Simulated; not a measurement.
# MoBrF3: from a guess to a relaxed structure, part 3 of 4

The task: take a trial cell of MoBrF3 to zero force and stress.

DFT PBE, scalar-relativistic, plane waves, PAW. Earlier steps stand in the parts before.

## (4) Relaxation on the finer mesh

The end of the coarse run is made exact in the group found at a tolerance of 0.06 Å and reduced to its primitive cell.

input.yaml

```yaml
crystal:
  lattice:
    - [4.1964102435, 0.0, 0.0]
    - [0.0, 4.1964102435, 0.0]
    - [0.0, 0.0, 4.1964102435]
  atoms:
    - { symbol: Mo, position: [0.0, 0.0, 0.0], spin: 1.75 }
    - { symbol: Br, position: [0.5, 0.5, 0.5], spin: -0.52 }
    - { symbol: F, position: [0.5, 0.0, 0.0] }
    - { symbol: F, position: [0.0, 0.5, 0.0] }
    - { symbol: F, position: [0.0, 0.0, 0.5] }
basis:
  ecutwfc: 420
kpoints:
  mp_grid: { grid: [10, 10, 10] }
hamiltonian:
  xc: pbe
scf:
  occupations: { method: gaussian, width: 0.1 }
output:
  forces: true
  stress: true
  eigenvalues: true
  populations: true
  write_density: true
  write_potential: true
  elf: true
  volumetric_format: npy
magnetization:
  spin_polarized: true
relax:
  adjacent_minimum: "off"
  f_tol: 0.01
  max_steps: 80
  cell: { stress_tol: 0.05 }
```

Started as:

```sh
dft run input.yaml --threads 1 --pin off --max-ram 2560MiB --backend cpu --events-out ev --progress --plain --runs-dir out
```

Output:

```text
Warning: RAYON_NUM_THREADS=1 ignored (pool sized by the plan → 1); use --threads N
Engine: dft, x86_64-unknown-linux-gnu
Pseudopotentials: kind: paw
Pseudopotential: Mo, paw, valence charge 14, recommended cutoff 420 eV (normal), Mo.paw
Pseudopotential: Br, paw, valence charge 7, recommended cutoff 420 eV (normal), Br.paw
Pseudopotential: F, paw, valence charge 7, recommended cutoff 420 eV (normal), F.paw
Functional definition: PBE
  parameter kappa = 0.804
  parameter beta = 0.06672455060314922
  exchange = pbe_x(kappa = kappa, mu = beta*pi^2/3)
  correlation = pbe_c(beta = beta)
Crystal: 5 atoms, lattice volume = 73.898 Å³
Basis set: ecut = 420 eV, 1419 PW (Γ), exchange–correlation on 60×60×60 points (8 copies of the dense FFT grid, shifted against one another)
Bands: 28, of which v1, the nominal top of the filled ones, is band 21 counted from 1 (20 counted from 0)
Symmetry: 48 space group operations
Space group: Pm-3m (ITA 221), of the structure as read, at distance tolerance 4.2e-5 Å
Magnetic group: BNS 221.92 (UNI 1594), of the structure as read, at distance tolerance 4.2e-5 Å
k-points: 56 of 1000
Non-local potential: Mo, projectors of the file, l = 0: 3, l = 1: 2, l = 2: 2, l = 3: 1
Non-local potential: Br, projectors of the file, l = 0: 2, l = 1: 2, l = 2: 2
Non-local potential: F, projectors of the file, l = 0: 2, l = 1: 2, l = 2: 1
PAW form: soft (Blöchl's): semilocal exchange-correlation on the pseudo side does not see the compensation charge
PAW one-centre angular grid: Mo, 590 points (default); XC on 64 Gauss nodes
PAW one-centre angular grid: Br, 110 points (default); XC on 64 Gauss nodes
PAW one-centre angular grid: F, 110 points (default); XC on 64 Gauss nodes
Initial density: superposition of atomic densities (chi_scale 0.1, normalization cell, long waves kept (reshape's long-wave potential 0.01 eV rms))
Starting moments: Σ|m| = 2.27 μB on 2 of 5 sites
Initial wavefunctions: pseudopotential atomic-orbital guess
Functional: x = pbe(κ = 0.804, μ = 0.2195149727645171), c = pbe(β = 0.06672455060314922)
SCF iter   1: F=—  HF=-10162.564962 eV  |F-HF|=—  |Δ(HF+E_count)|=         —  Δρ=5.12e-2 (↑5.12e-2 ↓4.08e-2)  dr2=4.45e0  dr2_m=1.28e-1  M=1.348 μB ∫|m|=2.057 μB  β_m=0.30  ethr=3.10e-3  ⟨swp⟩=5.8  Hψ=13269  notcnv=0  defer=4
Mixer restart at iter 1: flushing history
preconditioner: auto → Kerker (q_TF=auto, 2.483 Å⁻¹)  [metal: Δε(μ)=0.007 eV  Ē_g=12.385 eV  σ=0.100 eV  W_gap=0.04  n_scr=18 (ndim 8)  ℏωp=25.2 eV  f_vac=0.000  D(μ)=5.96/eV (n_scr^D=80)]
spin=Collinear: Kerker preconditioning applied to the charge; magnetization (m = ρ↑ − ρ↓) channel mixes plain (no charge-response kernel on spin).
SCF iter   2: F=—  HF=-10162.178772 eV  |F-HF|=—  |Δ(HF+E_count)|=   3.86e-1  Δρ=2.75e-2 (↑2.75e-2 ↓1.78e-2)  dr2=1.41e0  dr2_m=8.85e-2  M=1.506 μB ∫|m|=2.138 μB  β_m=0.40  ethr=3.10e-3  ⟨swp⟩=2.2  Hψ=5850  notcnv=0  defer=197
SCF iter   3: F=—  HF=-10162.565252 eV  |F-HF|=—  |Δ(HF+E_count)|=   3.86e-1  Δρ=1.63e-2 (↑1.63e-2 ↓1.31e-2)  dr2=9.68e-1  dr2_m=5.12e-2  M=1.745 μB ∫|m|=2.254 μB  β_m=0.49  ethr=3.10e-3  ⟨swp⟩=2.0  Hψ=4384  notcnv=0  defer=192
SCF iter   4: F=—  HF=-10162.569263 eV  |F-HF|=—  |Δ(HF+E_count)|=   4.01e-3  Δρ=8.69e-3 (↑8.69e-3 ↓5.97e-3)  dr2=6.04e-2  dr2_m=2.30e-2  M=2.059 μB ∫|m|=2.619 μB  β_m=0.63  ethr=2.31e-3  ⟨swp⟩=2.5  Hψ=5111  notcnv=0  defer=198
SCF iter   5: F=—  HF=-10162.649267 eV  |F-HF|=—  |Δ(HF+E_count)|=         —  Δρ=1.50e-2 (↑1.50e-2 ↓4.17e-3)  dr2=2.22e-1  dr2_m=5.53e-2  M=2.001 μB ∫|m|=3.195 μB  β_m=0.63  ethr=1.44e-4  ⟨swp⟩=2.5  Hψ=6619  notcnv=0  defer=204
Mixer restart at iter 5: flushing history
SCF iter   6: F=—  HF=-10162.788817 eV  |F-HF|=—  |Δ(HF+E_count)|=   1.40e-1  Δρ=9.68e-3 (↑9.68e-3 ↓1.46e-3)  dr2=1.91e-1  dr2_m=1.65e-2  M=2.000 μB ∫|m|=3.328 μB  β_m=0.82  ethr=1.44e-4  ⟨swp⟩=2.0  Hψ=5981  notcnv=0  defer=208
SCF iter   7: F=—  HF=-10162.722904 eV  |F-HF|=—  |Δ(HF+E_count)|=   6.59e-2  Δρ=5.76e-3 (↑5.76e-3 ↓3.32e-3)  dr2=1.53e-2  dr2_m=9.11e-3  M=2.000 μB ∫|m|=3.269 μB  β_m=0.89  ethr=1.44e-4  ⟨swp⟩=2.4  Hψ=6692  notcnv=0  defer=215
SCF iter   8: F=—  HF=-10162.775159 eV  |F-HF|=—  |Δ(HF+E_count)|=   5.23e-2  Δρ=2.45e-3 (↑2.45e-3 ↓1.47e-3)  dr2=5.26e-3  dr2_m=1.17e-3  M=2.000 μB ∫|m|=3.197 μB  β_m=0.75  ethr=3.64e-5  ⟨swp⟩=2.0  Hψ=6213  notcnv=0  defer=215
SCF iter   9: F=—  HF=-10162.782961 eV  |F-HF|=—  |Δ(HF+E_count)|=   7.80e-3  Δρ=4.67e-4 (↑4.67e-4 ↓2.24e-4)  dr2=1.42e-4  dr2_m=5.24e-5  M=2.000 μB ∫|m|=3.161 μB  β_m=0.88  ethr=1.25e-5  ⟨swp⟩=2.0  Hψ=5633  notcnv=0  defer=214
SCF iter  10: F=—  HF=-10162.783406 eV  |F-HF|=—  |Δ(HF+E_count)|=   4.45e-4  Δρ=1.89e-4 (↑1.89e-4 ↓5.02e-5)  dr2=4.21e-5  dr2_m=7.62e-6  M=2.000 μB ∫|m|=3.153 μB  β_m=0.94  ethr=3.39e-7  ⟨swp⟩=2.0  Hψ=5479  notcnv=0  defer=214
SCF iter  11: F=—  HF=-10162.786267 eV  |F-HF|=—  |Δ(HF+E_count)|=   2.86e-3  Δρ=3.57e-5 (↑3.57e-5 ↓2.88e-5)  dr2=1.37e-6  dr2_m=9.84e-8  M=2.000 μB ∫|m|=3.154 μB  β_m=0.92  ethr=1.00e-7  ⟨swp⟩=2.0  Hψ=5508  notcnv=0  defer=214
SCF iter  12: F=—  HF=-10162.786268 eV  |F-HF|=—  |Δ(HF+E_count)|=   5.69e-7  Δρ=1.13e-5 (↑1.13e-5 ↓9.45e-6)  dr2=1.61e-7  dr2_m=7.09e-9  M=2.000 μB ∫|m|=3.154 μB  β_m=0.96  ethr=3.26e-9  ⟨swp⟩=2.2  Hψ=4434  notcnv=0  defer=214
SCF iter  13: F=—  HF=-10162.786268 eV  |F-HF|=—  |Δ(HF+E_count)|=   1.92e-7  Δρ=4.74e-6 (↑4.74e-6 ↓2.97e-6)  dr2=2.70e-8  dr2_m=2.59e-9  M=2.000 μB ∫|m|=3.154 μB  β_m=0.98  ethr=3.83e-10  ⟨swp⟩=2.1  Hψ=5430  notcnv=0  defer=214
SCF iter  14: F=-10162.786268 eV  HF=-10162.786268 eV  |F-HF|=3.80e-8  |Δ(HF+E_count)|=   6.99e-9  Δρ=4.81e-6 (↑4.81e-6 ↓1.32e-6)  dr2=4.54e-8  dr2_m=3.53e-9  M=2.000 μB ∫|m|=3.154 μB  ethr=6.43e-11  ⟨swp⟩=11.5  Hψ=19756  notcnv=0
SCF 1 converged in 14 iterations: F = -10162.786268 eV  dr2 = 4.54e-8
relax step   1: F+E_penalty+E_count = -10162.78626798 eV  Δ(F+E_penalty+E_count) = +0.000e0 eV  max|allowed force component| = 1.331e-29 eV/Å  Δτ_max = 0.0000 Å  P = +0.088 GPa  Ω = 73.898 Å³  (14 SCF iters, dr2 threshold 1.00e-7 eV, accepted)
[... 15 lines left out ...]
relax step   2: F+E_penalty+E_count = -10162.78609820 eV  Δ(F+E_penalty+E_count) = +1.698e-4 eV  max|allowed force component| = 2.163e-30 eV/Å  Δτ_max = 0.0000 Å  P = +0.004 GPa  Ω = 73.959 Å³  energy of the carried Pulay correction = -1.871e-4 eV  (7 SCF iters, dr2 threshold 1.91e-8 eV, accepted)
[... 12 lines left out ...]
relax step   3: F+E_penalty+E_count = -10162.78614111 eV  Δ(F+E_penalty+E_count) = -4.291e-5 eV  max|allowed force component| = 6.285e-30 eV/Å  Δτ_max = 0.0000 Å  P = +0.009 GPa  Ω = 73.959 Å³  stress off target by 9.10e-3 GPa  SCF on the basis re-selected at this cell (its energy is not comparable with the rows above)  (6 SCF iters)
basis re-selected at this cell: Δ(F+E_penalty+E_count) = -4.291e-5 eV, ΔP = +0.005 GPa vs the last step (what re-selecting the basis moved, of the pressure what is left beyond the Pulay correction that the steps carried, after the strain that the cell walked since its last selection, with what the two solves' SCF thresholds leave and, on support functions, any second-order correction that the steps lacked; it is no measure of the basis error at this ecutwfc). This SCF's stress stands 9.10e-3 GPa from its target on what of the cell is left free (relax.cell.stress_tol is 5.00e-2 GPa) and its largest allowed force component is 6.28e-30 eV/Å (relax.f_tol is 1.00e-2 eV/Å): within both
SCF converged after 6 iterations
Magnetization: 2.0001 μB (22.0000 up, 20.0000 down)
Absolute magnetization: 3.1605 μB (∫|ρ↑−ρ↓|, with the PAW one-centre terms)
Spin contamination: 0.6024 ħ² per cell (⟨S²⟩ above its minimum at these occupations)
Per-site moments (μB) at R_I (Å): [(1.5916874060255348, 0.8657458916247462), (-0.4658846651622424, 1.2243495815045038), (0.02670424217431321, 0.8657458916247462), (0.026704242174312814, 0.8657458916247462), (0.026704242174313067, 0.8657458916247462)]
Free energy (F): -10162.786141 eV
Harris-Foulkes:  -10162.786141 eV  (|F-HF|=3.64e-11)
Internal energy: -10162.752368 eV  (E = F + TS)
E sigma→0 (E₀):  -10162.769254 eV
Entropy (-TS):   -0.033773 eV (-6.755 meV/atom)
Fermi energy:    6.947695 eV
--- Per-component energies (eV) ---
  E_band       = -327.519693
  E_kinetic    = 1184.870168
  E_local      = -3417.306643  (includes V_loc(G=0)·N_el)
  E_nonlocal   = 435.086326
  E_hartree    = 1227.478935
  E_xc         = -682.135139
  E_vxc        = -632.318396  (∫ρ·V_xc dr)
  E_paw        = -6049.161437  (= ΣΔE_a)
  E_vpaw       = -352.815420  (= ΣTr[D̂ρ^β])
  E_aug_tail   = 0.006152  (compensation charges beyond the density's cutoff)
  E_ewald      = -2861.590731
  E_smearing   = -0.033773  (= −TS)
  E_closure    = 0.000000  (closes the sum)
  Σ components = -10162.786141   (vs F -10162.786141, Δ=0.00e0)
--- Forces (eV/Å), atoms counted from 1 ---
  atom   1  Mo    -0.00000000    -0.00000000    -0.00000000
  atom   2  Br     0.00000000    -0.00000000     0.00000000
  atom   3  F     -0.00000000    -0.00000000     0.00000000
  atom   4  F      0.00000000    -0.00000000     0.00000000
  atom   5  F      0.00000000     0.00000000    -0.00000000
  max |Σ_I F_I| component: 2.17e-30 eV/Å
--- Stress (GPa, compression-positive) ---
        0.009098       0.000000       0.000000
        0.000000       0.009098      -0.000000
        0.000000      -0.000000       0.009098
  P = ⅓ Tr σ = 0.0091 GPa (0.091 kbar)
--- Band table (eV; the first three rows and the last of 112) ---
  k-point 0 ↑: bands = ["-56.2469", "-30.3220", "-30.3220", "-30.3220", "-17.1544", "-16.9128", "-16.9128", "-5.8229", "0.7353", "0.7353", "0.7353", "2.0612", "2.0612", "2.0612", "2.3369", "2.3369", "2.3369", "5.2195", "5.2195", "5.2195", "7.1677", "7.1677", "7.1677", "7.3309", "7.3309", "11.7368", "15.8550", "15.8550"]
[... 3 lines left out ...]
--- Relaxed structure (2 steps of the walk, 2 accepted, 1 SCFs on fresh bases) ---
  F+E_penalty+E_count = -10162.78614111 eV   max|allowed force component| = 6.285e-30 eV/Å   (the final SCF, on the basis selected at the relaxed cell)
  cell:  # Å, volume = 73.9587 Å³
    - [4.1975558381805875, 1.6053334517729705e-35, -6.018531076210112e-36]
    - [1.6053334517729705e-35, 4.1975558381805875, 0.0]
    - [-6.018531076210112e-36, 0.0, 4.1975558381805875]
  atoms:
    - { symbol: Mo, position: [-3.4361267210281814e-38, -5.602380523415515e-39, -7.854549544476363e-90] }
    - { symbol: Br, position: [0.5, 0.5, 0.5] }
    - { symbol: F, position: [0.5, -1.8674601744716876e-39, 1.8674601744718546e-39] }
    - { symbol: F, position: [-2.689142651239424e-38, 0.5, -3.734920348943675e-39] }
    - { symbol: F, position: [-1.942158581450707e-38, 1.1204761046831025e-38, 0.5] }
--- Löwdin populations: 5 sites ---
  site symbol       q [e]    m [muB]
     0     Mo     12.3873     2.4019
     1     Br      7.2084    -0.5536
     2      F      7.4181     0.0324
     3      F      7.4181     0.0324
     4      F      7.4181     0.0324
  spilling = 0.003573 (of n_electrons = 42.000000)
```

Run time: 26 s. Hardware: 1 thread of Intel Xeon 6975P-C (Granite Rapids), shared host; peak memory 0.54 GiB.

Step by step:

| step | energy from step 1 (eV/cell) | largest force component (eV/Å) | pressure (GPa) | volume (Å³) |
| --- | --- | --- | --- | --- |
| 1 | 0.0000 | 0.0000 | 0.09 | 73.90 |
| 2 | 0.0002 | 0.0000 | 0.00 | 73.96 |
| 3 | 0.0001 | 0.0000 | 0.01 | 73.96 |

Step 1 is the start. Step 3 repeats the geometry before it on a plane-wave basis chosen anew for that cell, so its energy need not be comparable with the rows above.

|  | before | after | change |
| --- | --- | --- | --- |
| a (Å) | 4.196 | 4.198 | 0.0 % |
| b (Å) | 4.196 | 4.198 | 0.0 % |
| c (Å) | 4.196 | 4.198 | 0.0 % |
| volume (Å³/atom) | 14.78 | 14.79 | +0.1 % |
| shortest distance (Å) | 2.098 | 2.099 | 0.0 % |
| space group (0.01 Å) | Pm-3m | Pm-3m | same |

The run keeps the 48 symmetry operations of the start, so it could not have lowered the symmetry.

Site by site:

```
atom  moment in the atom's sphere (μB)  Löwdin electrons
 Mo1                              1.59             12.39
 Br2                             -0.47              7.21
  F3                              0.03              7.42
  F4                              0.03              7.42
  F5                              0.03              7.42
```

The Löwdin counts miss 0.15 of the 42 electrons, which the atomic orbitals do not span, so they are no charges.

Density in a lattice plane of the grid's cell (edges 4.20 and 4.20 Å, at 0.000 of the third edge), which holds Mo and F.

Ten even steps from '0' (0.03 e/Å³) to '9' (13.18 e/Å³):
```
444310000146864100001344
443210000123432100001234
221100000001110000000112
000000000000000000000000
000000000000000000000000
000000000000000000000000
110000000000000000000001
432100000000000000000123
764200000000000000000246
985200000000000000000258
764200000000000000000246
432100000000000000000123
110000000000000000000001
000000000000000000000000
000000000000000000000000
000000000000000000000000
221100000001110000000112
443210000123432100001234
444310000146864100001344
444310000258985200001344
```
Columns run along the first of these edges and rows up along the second, over one cell in 24 and 20 even steps from the bottom left corner. Atoms in the plane (fractional): Mo at (1.00, 1.00), F at (0.50, 0.00), F at (1.00, 0.50).

ELF in the same plane.

Ten even steps from ' ' (0.01) to '@' (0.81):
```
++**%%%%**--..--%%@@@@%%##%%@@@@%%--..--**%%%%**
##%%@@%%**--..--##@@@@@@@@@@@@@@##--..--**%%@@%%
########++::..::++##@@@@@@@@@@##++::..::++######
--------::......::==**##%%##**==::......::------
..........        ..::--==--::..        ........
++====--::..                          ..::--====
@@@@%%##++--..                      ..--++##%%@@
@@@@@@@@%%++::                      ::++%%@@@@@@
**%%@@@@@@**--                      --**@@@@@@%%
++##@@@@@@##==..                  ..==##@@@@@@##
**%%@@@@@@**--                      --**@@@@@@%%
@@@@@@@@%%++::                      ::++%%@@@@@@
@@@@%%##++--..                      ..--++##%%@@
++====--::..                          ..::--====
..........        ..::--==--::..        ........
--------::......::==**##%%##**==::......::------
########++::..::++##@@@@@@@@@@##++::..::++######
##%%@@%%**--..--##@@@@@@@@@@@@@@##--..--**%%@@%%
++**%%%%**--..--%%@@@@%%##%%@@@@%%--..--**%%%%**
::==####++::..==%%@@%%**++**%%@@%%==..::++####==
```
Columns run along the first of these edges and rows up along the second, over one cell in 24 and 20 even steps from the bottom left corner. Atoms in the plane (fractional): Mo at (1.00, 1.00), F at (0.50, 0.00), F at (1.00, 0.50).

Both are smooth fields of the valence electrons: close to the nuclei they are not physical.

Spin density (up less down) in a lattice plane of the grid's cell (edges 4.20 and 4.20 Å, at 0.000 of the third edge), which holds Mo and F.

Values in e/Å³, 12 rows by 12 columns:
```
 0.41  0.65  0.32  0.06  0.00 -0.01  0.07 -0.01  0.00  0.06  0.32  0.65
 0.04  0.32  0.24  0.07  0.01  0.00  0.01  0.00  0.01  0.07  0.24  0.32
 0.00  0.06  0.07  0.03  0.01  0.00  0.00  0.00  0.01  0.03  0.07  0.06
-0.01  0.00  0.01  0.01  0.00  0.00  0.00  0.00  0.00  0.01  0.01  0.00
-0.10 -0.01  0.00  0.00  0.00  0.00  0.00  0.00  0.00  0.00  0.00 -0.01
 0.01  0.07  0.01  0.00  0.00  0.00  0.00  0.00  0.00  0.00  0.01  0.07
-0.10 -0.01  0.00  0.00  0.00  0.00  0.00  0.00  0.00  0.00  0.00 -0.01
-0.01  0.00  0.01  0.01  0.00  0.00  0.00  0.00  0.00  0.01  0.01  0.00
 0.00  0.06  0.07  0.03  0.01  0.00  0.00  0.00  0.01  0.03  0.07  0.06
 0.04  0.32  0.24  0.07  0.01  0.00  0.01  0.00  0.01  0.07  0.24  0.32
 0.41  0.65  0.32  0.06  0.00 -0.01  0.07 -0.01  0.00  0.06  0.32  0.65
 0.67  0.41  0.04  0.00 -0.01 -0.10  0.01 -0.10 -0.01  0.00  0.04  0.41
```
Columns run along the first of these edges and rows up along the second, over one cell in 12 and 12 even steps from the bottom left corner. Atoms in the plane (fractional): Mo at (1.00, 1.00), F at (0.50, 0.00), F at (1.00, 0.50).

Maxima of ELF outside the ion cores: 0.88 in the shell around Br, 0.9 Å from Br; 0.82 in the shell around F, 0.6 Å from F.

(Continued in part 4 of 4.)
